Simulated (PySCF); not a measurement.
# C₄H₁₃BS: NMR shifts, electronic excitations and K edges in gas and solvents

Aim: compute the NMR shifts, electronic excitations and K edges of C₄H₁₃BS (`C[BH2-][S@@+](C)CC`), and see what a dielectric continuum does where one was used.

Computed with PySCF 2.14.0, with density-fitted response routines of our own, on a single molecule, in the gas phase or a continuum. Atoms are numbered from 0 throughout.

### Step 1. Starting geometry

19 atoms, charge 0, multiplicity 1; geometry from: GFN2-xTB.

Bonds of the start (Å): C0–B1 1.61, B1–S2 2.02, S2–C3 1.82, S2–C4 1.83, C4–C5 1.52, C0–H6 1.09, C0–H7 1.09, C0–H8 1.09, B1–H9 1.19, B1–H10 1.19, C3–H11 1.08, C3–H12 1.09, C3–H13 1.08, C4–H14 1.09, C4–H15 1.09, C5–H16 1.09, C5–H17 1.09, C5–H18 1.09.

### Step 2. Optimising the geometry at PBE0-D3(BJ)/def2-SVP

What the job is given:

```
{"job": {"xc": "PBE0", "basis": "def2-SVP", "d3": "d3bj", "grid": 1, "kind": "geom"}, "charge": 0, "multiplicity": 1}
C     -2.802386    -0.287949     0.219683
B     -1.626079     0.572728    -0.471892
S      0.084901     0.061386     0.468437
C      0.329051    -1.639896    -0.124664
C      1.283652     0.936838    -0.606077
C      2.709226     0.816784    -0.103102
H     -2.816996    -0.175284     1.303895
H     -3.770089     0.052849    -0.144318
H     -2.745772    -1.354989     0.002436
H     -1.397830     0.302780    -1.609930
H     -1.679400     1.739732    -0.250075
H      1.360917    -1.936292     0.031971
H      0.057782    -1.697668    -1.174181
H     -0.326694    -2.274339     0.461863
H      0.954853     1.975009    -0.597906
H      1.171381     0.541534    -1.614579
H      3.057844    -0.212031    -0.144254
H      3.369357     1.424903    -0.717813
H      2.776476     1.163157     0.924790
```

The program printed:

```text
step   0  E = -582.66559342  max force = 0.016271
step   1  E = -582.66921996  max force = 0.003502
step   2  E = -582.66934992  max force = 0.001020
step   3  E = -582.66938138  max force = 0.000407
step   4  E = -582.66940648  max force = 0.000883
step   5  E = -582.66943649  max force = 0.001302
step   6  E = -582.66945095  max force = 0.000941
step   7  E = -582.66945592  max force = 0.000294
optimisation converged
```

It took 1.7 min on 1 thread, shared host.

Along the way:

| step | energy from step 0 (eV) | largest force component (eV/Å) |
| --- | --- | --- |
| 0 | 0.0000 | 0.8367 |
| 1 | -0.0987 | 0.1801 |
| 2 | -0.1022 | 0.0525 |
| 3 | -0.1031 | 0.0209 |
| 4 | -0.1038 | 0.0454 |
| 5 | -0.1046 | 0.0670 |
| 6 | -0.1050 | 0.0484 |
| 7 | -0.1051 | 0.0151 |

Distances of close pairs at the start and the end, largest changes first:

| bond | before (Å) | after (Å) | change (Å) |
| --- | --- | --- | --- |
| B1–H10 | 1.189 | 1.227 | +0.038 |
| B1–H9 | 1.192 | 1.229 | +0.037 |
| B1–S2 | 2.018 | 1.982 | -0.036 |
| S2–C4 | 1.832 | 1.811 | -0.021 |
| S2–C3 | 1.818 | 1.799 | -0.019 |
| C0–H7 | 1.089 | 1.103 | +0.015 |
| C3–H12 | 1.086 | 1.099 | +0.014 |
| C0–H8 | 1.090 | 1.104 | +0.014 |

The end geometry stands in the next job.

| at the end point | value |
| --- | --- |
| point group (found at 0.08 Å tolerance) | C1 |
| rotational constants (GHz, main isotopes) | 5.344, 1.519, 1.314 |
| dipole moment (D) | 4.70 |

### Step 3. Shielding tensors: PBE0/pcSseg-1 in acetone

What the job is given:

```
{"job": {"kind": "nmr", "xc": "PBE0", "basis": "pcSseg-1", "solvent": "acetone", "pop": true}, "charge": 0, "multiplicity": 1}
C     -2.793791    -0.208806     0.179118
B     -1.635154     0.620783    -0.563654
S      0.089344     0.204901     0.320200
C      0.431580    -1.492544    -0.166843
C      1.263630     1.114937    -0.716187
C      2.709808     0.955003    -0.296733
H     -2.884368     0.021119     1.254094
H     -3.758668     0.062795    -0.281807
H     -2.705747    -1.304343     0.074138
H     -1.416673     0.317747    -1.734263
H     -1.662698     1.834086    -0.379772
H      1.432916    -1.797006     0.164936
H      0.322815    -1.592149    -1.256347
H     -0.320372    -2.118433     0.331483
H      0.922889     2.157428    -0.627208
H      1.079557     0.805002    -1.756844
H      3.054786    -0.085773    -0.390922
H      3.354995     1.571651    -0.940859
H      2.863796     1.274090     0.744585
```

Method: GIAO PBE0/pcSseg-1 NMR shielding, non-relativistic, IEF-PCM acetone.

The program printed:

```text
coarse grid: 15120 points
cycle   1  E = -582.7752237697  dE =  2.238e-01  |g| = 4.630e-01  |ddm| = 3.576e+00
cycle   2  E = -582.7668624763  dE =  8.361e-03  |g| = 5.046e-01  |ddm| = 9.185e-01
cycle   3  E = -582.8386205840  dE = -7.176e-02  |g| = 3.169e-02  |ddm| = 4.712e-01
cycle   4  E = -582.8388203110  dE = -1.997e-04  |g| = 1.553e-02  |ddm| = 4.161e-02
cycle   5  E = -582.8388826172  dE = -6.231e-05  |g| = 3.830e-03  |ddm| = 1.596e-02
cycle   6  E = -582.8388861031  dE = -3.486e-06  |g| = 9.894e-04  |ddm| = 4.075e-03
final grid: 137624 points
cycle   7  E = -582.8769038289  dE = -3.563e-05  |g| = 1.029e-02  |ddm| = 3.126e-02
cycle   8  E = -582.8768934364  dE =  1.039e-05  |g| = 1.227e-02  |ddm| = 1.746e-02
cycle   9  E = -582.8769306604  dE = -3.722e-05  |g| = 4.011e-04  |ddm| = 9.482e-03
cycle  10  E = -582.8769307001  dE = -3.970e-08  |g| = 1.742e-04  |ddm| = 5.644e-04
cycle  11  E = -582.8769307084  dE = -8.315e-09  |g| = 3.979e-05  |ddm| = 1.858e-04
cycle  12  E = -582.8769307088  dE = -3.877e-10  |g| = 1.104e-05  |ddm| = 4.740e-05
converged SCF energy = -582.8769307088

GIAO shielding tensors (ppm)
atom      isotropic    diamagn.    paramagn.     s11        s22        s33       span
  0 C      187.405     248.898     -61.493    181.902    188.815    191.498      9.596
  1 B      116.392     189.591     -73.198     95.649    116.058    137.470     41.821
  2 S      492.505    1060.529    -568.024    399.131    462.828    615.556    216.425
  3 C      162.273     255.247     -92.974    136.879    159.729    190.211     53.332
  4 C      143.565     255.416    -111.851    120.136    137.921    172.639     52.504
  5 C      172.409     245.832     -73.423    157.308    172.572    187.346     30.039
  6 H       31.453      30.721       0.731     27.080     29.378     37.900     10.820
  7 H       31.219      28.406       2.813     26.875     27.797     38.986     12.110
  8 H       31.311      31.170       0.141     26.476     30.910     36.545     10.069
  9 H       29.534      32.152      -2.618     25.508     29.876     33.218      7.709
 10 H       29.194      32.094      -2.900     25.372     28.913     33.299      7.927
 11 H       28.659      31.152      -2.493     23.118     26.820     36.038     12.920
 12 H       29.760      31.806      -2.046     25.987     26.879     36.415     10.427
 13 H       28.894      31.578      -2.683     23.411     27.120     36.151     12.740
 14 H       28.677      32.286      -3.610     22.645     28.564     34.821     12.176
 15 H       29.047      32.732      -3.685     23.761     29.441     33.938     10.177
 16 H       29.870      29.281       0.590     24.592     29.695     35.324     10.732
 17 H       29.775      26.276       3.499     24.726     26.635     37.964     13.238
 18 H       30.144      28.812       1.332     25.519     28.139     36.775     11.256
```

Run time: 34 s. Hardware: 1 thread, shared host.

Shifts follow as δ = σ(reference) − σ, with reference shieldings (ppm) from runs at the same level and on the same kind of geometry: 1H TMS 31.24, 13C TMS 185.4, 11B BF3·OEt2 101.3, 33S CS2 495. The references are single molecules in the same continuum. Atoms listed in one row are averaged.

| atoms | environment | σ (ppm) | δ (ppm) |
| --- | --- | --- | --- |
| C4 | sp3 CH2 bonded to S | 143.6 | 41.9 |
| C3 | methyl carbon bonded to S | 162.3 | 23.2 |
| C5 | methyl carbon | 172.4 | 13.0 |
| C0 | methyl carbon bonded to B | 187.4 | -2.0 |
| H14 | hydrogen on an sp3 CH2 bonded to S | 28.68 | 2.56 |
| H15 | hydrogen on an sp3 CH2 bonded to S | 29.05 | 2.19 |
| H11, H12, H13 | hydrogen on a methyl carbon bonded to S | 29.10 | 2.14 |
| H10 | hydrogen on a boron bonded to C, S | 29.19 | 2.05 |
| H9 | hydrogen on a boron bonded to C, S | 29.53 | 1.71 |
| H16, H17, H18 | hydrogen on a methyl carbon | 29.93 | 1.31 |
| H6, H7, H8 | hydrogen on a methyl carbon bonded to B | 31.33 | -0.09 |
| B1 | boron bonded to C, S, 2 H | 116.4 | -15.1 |
| S2 | sulfur bonded to 2 C, B | 493 | 3 |

The run also stored atomic charges by several schemes (e):

| atoms | Mulliken | IAO | Hirshfeld | ESP fit |
| --- | --- | --- | --- | --- |
| C0 | -0.53 | -0.54 | -0.22 | -0.32 |
| B1 | -0.02 | -0.33 | -0.07 | 0.17 |
| S2 | 0.04 | 0.52 | 0.24 | 0.03 |
| C3 | -0.38 | -0.51 | -0.09 | -0.57 |
| C4 | -0.37 | -0.33 | -0.05 | 0.04 |
| C5 | -0.27 | -0.42 | -0.11 | -0.24 |

Mayer bond orders: C0–B1 0.99, B1–S2 0.63, S2–C3 0.96, S2–C4 0.95, C4–C5 1.04.

### Step 4. Nuclear shieldings: PBE0/pcSseg-1 in dimethylsulfoxide

Settings changed since step 3:

```diff
@@ -1,2 +1,2 @@
-{"job": {"kind": "nmr", "xc": "PBE0", "basis": "pcSseg-1", "solvent": "acetone", "pop": true}, "charge": 0, "multiplicity": 1}
+{"job": {"kind": "nmr", "xc": "PBE0", "basis": "pcSseg-1", "solvent": "dimethylsulfoxide", "pop": false}, "charge": 0, "multiplicity": 1}
 C     -2.793791    -0.208806     0.179118
```

With the program's defaults for keys left out, this is: GIAO PBE0/pcSseg-1 NMR shielding, non-relativistic, IEF-PCM dimethylsulfoxide.

The program printed:

```text
coarse grid: 15120 points
cycle   1  E = -582.7758430401  dE =  2.232e-01  |g| = 4.626e-01  |ddm| = 3.576e+00
cycle   2  E = -582.7676767345  dE =  8.166e-03  |g| = 5.035e-01  |ddm| = 9.146e-01
cycle   3  E = -582.8390790370  dE = -7.140e-02  |g| = 3.149e-02  |ddm| = 4.687e-01
cycle   4  E = -582.8392762513  dE = -1.972e-04  |g| = 1.541e-02  |ddm| = 4.125e-02
cycle   5  E = -582.8393376932  dE = -6.144e-05  |g| = 3.780e-03  |ddm| = 1.584e-02
cycle   6  E = -582.8393410842  dE = -3.391e-06  |g| = 9.756e-04  |ddm| = 4.030e-03
final grid: 137624 points
cycle   7  E = -582.8773570149  dE = -3.568e-05  |g| = 1.028e-02  |ddm| = 3.126e-02
cycle   8  E = -582.8773467441  dE =  1.027e-05  |g| = 1.224e-02  |ddm| = 1.742e-02
cycle   9  E = -582.8773837957  dE = -3.705e-05  |g| = 3.970e-04  |ddm| = 9.448e-03
cycle  10  E = -582.8773838345  dE = -3.878e-08  |g| = 1.737e-04  |ddm| = 5.591e-04
cycle  11  E = -582.8773838428  dE = -8.279e-09  |g| = 3.930e-05  |ddm| = 1.844e-04
cycle  12  E = -582.8773838431  dE = -3.786e-10  |g| = 1.104e-05  |ddm| = 4.692e-05
converged SCF energy = -582.8773838431

GIAO shielding tensors (ppm)
atom      isotropic    diamagn.    paramagn.     s11        s22        s33       span
  0 C      187.460     248.897     -61.436    181.936    188.874    191.572      9.636
  1 B      116.460     189.607     -73.147     95.749    116.136    137.493     41.744
  2 S      492.899    1060.538    -567.639    399.533    463.328    615.836    216.303
  3 C      162.280     255.244     -92.964    136.903    159.684    190.254     53.351
  4 C      143.560     255.421    -111.861    120.075    137.943    172.663     52.587
  5 C      172.437     245.821     -73.384    157.324    172.601    187.385     30.060
  6 H       31.455      30.725       0.731     27.081     29.382     37.903     10.823
  7 H       31.235      28.416       2.819     26.890     27.816     38.999     12.110
  8 H       31.297      31.161       0.136     26.457     30.893     36.541     10.083
  9 H       29.548      32.178      -2.629     25.531     29.894     33.220      7.689
 10 H       29.215      32.129      -2.914     25.399     28.937     33.310      7.911
 11 H       28.635      31.124      -2.489     23.087     26.793     36.024     12.937
 12 H       29.750      31.796      -2.045     25.969     26.870     36.412     10.443
 13 H       28.887      31.566      -2.679     23.402     27.109     36.150     12.748
 14 H       28.676      32.281      -3.606     22.642     28.565     34.820     12.178
 15 H       29.037      32.721      -3.684     23.746     29.433     33.932     10.185
 16 H       29.853      29.261       0.592     24.570     29.677     35.314     10.744
 17 H       29.772      26.266       3.505     24.721     26.630     37.964     13.243
 18 H       30.145      28.810       1.335     25.515     28.141     36.778     11.262
```

It took 31 s on 1 thread, shared host.

In short: δ C4 41.9, C3 23.2, C5 13.0, C0 -2.0, H14 2.56, H15 2.20 ppm.

### Step 5. Ultraviolet spectrum: CAM-B3LYP/def2-SVPD

Settings changed since step 4:

```diff
@@ -1,2 +1,2 @@
-{"job": {"kind": "nmr", "xc": "PBE0", "basis": "pcSseg-1", "solvent": "dimethylsulfoxide", "pop": false}, "charge": 0, "multiplicity": 1}
+{"job": {"kind": "uv", "xc": "CAM-B3LYP", "basis": "def2-SVPD", "dynamic": true, "nstates": 6, "ntriplets": 0}, "charge": 0, "multiplicity": 1}
 C     -2.793791    -0.208806     0.179118
```

Level: TDDFT CAM-B3LYP/def2-SVPD, vertical, gas phase, core orbitals frozen in the response.

The program printed:

```text
coarse grid: 15120 points
cycle   1  E = -582.8037668262  dE =  3.500e-01  |g| = 3.770e-01  |ddm| = 5.715e+00
cycle   2  E = -582.8227645177  dE = -1.900e-02  |g| = 3.165e-01  |ddm| = 1.358e+00
cycle   3  E = -582.8512514344  dE = -2.849e-02  |g| = 3.487e-02  |ddm| = 5.241e-01
cycle   4  E = -582.8515787111  dE = -3.273e-04  |g| = 1.577e-02  |ddm| = 8.657e-02
cycle   5  E = -582.8516449161  dE = -6.621e-05  |g| = 3.538e-03  |ddm| = 3.098e-02
cycle   6  E = -582.8516485663  dE = -3.650e-06  |g| = 9.981e-04  |ddm| = 8.356e-03
final grid: 137624 points
cycle   7  E = -582.9271252159  dE = -3.845e-05  |g| = 4.046e-03  |ddm| = 8.658e-02
cycle   8  E = -582.9271259985  dE = -7.826e-07  |g| = 3.810e-03  |ddm| = 1.507e-02
cycle   9  E = -582.9271296563  dE = -3.658e-06  |g| = 1.909e-04  |ddm| = 5.147e-03
cycle  10  E = -582.9271296668  dE = -1.047e-08  |g| = 1.382e-04  |ddm| = 9.228e-04
cycle  11  E = -582.9271296720  dE = -5.250e-09  |g| = 2.032e-05  |ddm| = 2.944e-04
cycle  12  E = -582.9271296722  dE = -1.562e-10  |g| = 6.955e-06  |ddm| = 6.951e-05
converged SCF energy = -582.9271296722

Static polarisability (au): isotropic 90.736, principal 76.527 88.247 107.434

Singlet excitations
state   eV       nm        f      main configurations
  1   6.8457    181.1   0.01407   H->L+1 0.47, H-1->L+1 0.16
  2   7.4063    167.4   0.01786   H->L 0.39, H->L+1 0.19, H-1->L 0.13
  3   7.4625    166.1   0.02121   H->L 0.32, H-1->L+1 0.31, H->L+3 0.11
  4   7.6317    162.5   0.04948   H->L+3 0.46, H->L+2 0.16, H->L+5 0.10
  5   7.7604    159.8   0.11117   H->L+2 0.31, H-1->L 0.25, H->L+3 0.09
  6   7.8265    158.4   0.06749   H-2->L+1 0.53, H-2->L 0.15
```

It took 66 s on 1 thread, shared host.

The orbitals next to the gap, with their largest atomic shares:

| orbital | eV | atoms |
| --- | --- | --- |
| HOMO−3 | -10.67 | S2 33 %, C0 15 %, C4 11 % |
| HOMO−2 | -9.55 | C0 37 %, B1 26 %, S2 10 % |
| HOMO−1 | -9.25 | B1 27 %, H10 23 %, S2 21 % |
| HOMO | -8.92 | B1 27 %, S2 26 %, H9 23 % |
| LUMO | 0.96 | S2 22 %, C5 13 %, C3 11 % |
| LUMO+1 | 1.19 | S2 47 %, C4 7 %, C5 7 % |
| LUMO+2 | 1.45 | S2 66 %, H15 6 %, H12 5 % |

With each of the 6 states as a Gaussian band of 0.4 eV half-width at 1/e, the curve within the window shown has maxima at 161 nm (ε 9,900) L/(mol cm). Beyond the last state computed it falls off for lack of states. The curve at chosen wavelengths:

```
 nm  ε (L/mol/cm)
153          4021
155          6062
157          8009
158          8794
160          9750
162          9759
164          8918
166          7527
167          6735
169          5160
171          3774
173          2690
175          1917
176          1632
178          1223
180           964
182           789
184           655
185           595
187           483
189           379
191           285
193           206
194           172
196           116
198            75
```

Further results of this job:

| property | computed |
| --- | --- |
| dipole moment (D) | 4.65 |
| polarisability (Å³) | 13.45 |
| HOMO–LUMO gap (eV) | 9.88 |
| −ε(HOMO) (eV) | 8.92 |
| C6 with itself (au) | 3310 |

### Step 6. Excited states and response: CAM-B3LYP/def2-SVPD in acetone

Settings changed since step 5:

```diff
@@ -1,2 +1,2 @@
-{"job": {"kind": "uv", "xc": "CAM-B3LYP", "basis": "def2-SVPD", "dynamic": true, "nstates": 6, "ntriplets": 0}, "charge": 0, "multiplicity": 1}
+{"job": {"kind": "uv", "xc": "CAM-B3LYP", "basis": "def2-SVPD", "solvent": "acetone", "nstates": 6, "ntriplets": 0}, "charge": 0, "multiplicity": 1}
 C     -2.793791    -0.208806     0.179118
```

Level: TDDFT CAM-B3LYP/def2-SVPD, vertical, IEF-PCM acetone (non-equilibrium linear response), core orbitals frozen in the response.

The program printed:

```text
coarse grid: 15120 points
cycle   1  E = -582.8188470979  dE =  3.355e-01  |g| = 3.613e-01  |ddm| = 5.717e+00
cycle   2  E = -582.8375507336  dE = -1.870e-02  |g| = 2.896e-01  |ddm| = 1.156e+00
cycle   3  E = -582.8608361257  dE = -2.329e-02  |g| = 3.120e-02  |ddm| = 4.715e-01
cycle   4  E = -582.8611175876  dE = -2.815e-04  |g| = 1.241e-02  |ddm| = 7.068e-02
cycle   5  E = -582.8611594514  dE = -4.186e-05  |g| = 2.729e-03  |ddm| = 2.584e-02
cycle   6  E = -582.8611616740  dE = -2.223e-06  |g| = 7.765e-04  |ddm| = 6.574e-03
final grid: 137624 points
cycle   7  E = -582.9365972564  dE = -3.862e-05  |g| = 3.989e-03  |ddm| = 8.534e-02
cycle   8  E = -582.9365982475  dE = -9.911e-07  |g| = 3.661e-03  |ddm| = 1.524e-02
cycle   9  E = -582.9366016204  dE = -3.373e-06  |g| = 1.616e-04  |ddm| = 4.999e-03
cycle  10  E = -582.9366016312  dE = -1.080e-08  |g| = 1.074e-04  |ddm| = 9.154e-04
cycle  11  E = -582.9366016344  dE = -3.128e-09  |g| = 1.792e-05  |ddm| = 2.316e-04
cycle  12  E = -582.9366016345  dE = -1.373e-10  |g| = 6.728e-06  |ddm| = 6.737e-05
converged SCF energy = -582.9366016345

Static polarisability (au): isotropic 122.476, principal 109.875 122.708 134.845

Singlet excitations
state   eV       nm        f      main configurations
  1   7.0195    176.6   0.02294   H->L+1 0.51, H->L 0.16
  2   7.6030    163.1   0.00963   H->L 0.53, H->L+2 0.14, H-1->L 0.08
  3   7.7120    160.8   0.10602   H->L+2 0.28, H-1->L 0.20, H->L+1 0.19
  4   7.8477    158.0   0.13706   H-1->L 0.26, H->L+2 0.22, H->L+3 0.16
  5   7.9712    155.5   0.14044   H-1->L+1 0.44, H->L+3 0.26, H->L+2 0.10
  6   8.0787    153.5   0.05141   H-2->L 0.42, H->L+3 0.15, H-2->L+1 0.12
```

Wall time 53 s (1 thread, shared host).

Key values: HOMO -9.02 eV, LUMO 1.28 eV; lowest singlet 7.02 eV.

### Step 7. Excited states and response: CAM-B3LYP/def2-SVPD in dimethylsulfoxide

Settings changed since step 6:

```diff
@@ -1,2 +1,2 @@
-{"job": {"kind": "uv", "xc": "CAM-B3LYP", "basis": "def2-SVPD", "solvent": "acetone", "nstates": 6, "ntriplets": 0}, "charge": 0, "multiplicity": 1}
+{"job": {"kind": "uv", "xc": "CAM-B3LYP", "basis": "def2-SVPD", "solvent": "dimethylsulfoxide", "nstates": 6, "ntriplets": 0}, "charge": 0, "multiplicity": 1}
 C     -2.793791    -0.208806     0.179118
```

Method: TDDFT CAM-B3LYP/def2-SVPD, vertical, IEF-PCM dimethylsulfoxide (non-equilibrium linear response), core orbitals frozen in the response.

The program printed:

```text
coarse grid: 15120 points
cycle   1  E = -582.8194345414  dE =  3.350e-01  |g| = 3.609e-01  |ddm| = 5.717e+00
cycle   2  E = -582.8381558092  dE = -1.872e-02  |g| = 2.887e-01  |ddm| = 1.151e+00
cycle   3  E = -582.8612811027  dE = -2.313e-02  |g| = 3.112e-02  |ddm| = 4.704e-01
cycle   4  E = -582.8615618750  dE = -2.808e-04  |g| = 1.229e-02  |ddm| = 7.024e-02
cycle   5  E = -582.8616030434  dE = -4.117e-05  |g| = 2.702e-03  |ddm| = 2.573e-02
cycle   6  E = -582.8616052302  dE = -2.187e-06  |g| = 7.700e-04  |ddm| = 6.518e-03
final grid: 137624 points
cycle   7  E = -582.9370388852  dE = -3.862e-05  |g| = 3.985e-03  |ddm| = 8.529e-02
cycle   8  E = -582.9370398846  dE = -9.994e-07  |g| = 3.654e-03  |ddm| = 1.525e-02
cycle   9  E = -582.9370432434  dE = -3.359e-06  |g| = 1.608e-04  |ddm| = 4.994e-03
cycle  10  E = -582.9370432543  dE = -1.085e-08  |g| = 1.063e-04  |ddm| = 9.184e-04
cycle  11  E = -582.9370432573  dE = -3.070e-09  |g| = 1.782e-05  |ddm| = 2.298e-04
cycle  12  E = -582.9370432575  dE = -1.342e-10  |g| = 6.729e-06  |ddm| = 6.745e-05
converged SCF energy = -582.9370432575

Static polarisability (au): isotropic 124.484, principal 112.386 124.909 136.156

Singlet excitations
state   eV       nm        f      main configurations
  1   7.0214    176.6   0.02509   H->L+1 0.51, H->L 0.15
  2   7.5966    163.2   0.01128   H->L 0.54, H->L+2 0.11, H-1->L 0.09
  3   7.7118    160.8   0.12199   H->L+2 0.31, H-1->L 0.20, H->L+1 0.19
  4   7.8452    158.0   0.15053   H-1->L 0.28, H->L+3 0.23, H->L+2 0.15
  5   7.9763    155.4   0.15274   H-1->L+1 0.42, H->L+3 0.21, H->L+2 0.16
  6   8.0835    153.4   0.04594   H-2->L 0.42, H->L+3 0.14, H-2->L+1 0.11
```

It took 53 s on 1 thread, shared host.

Key values: HOMO -9.02 eV, LUMO 1.28 eV; lowest singlet 7.02 eV.

[end of part 1 of 2]
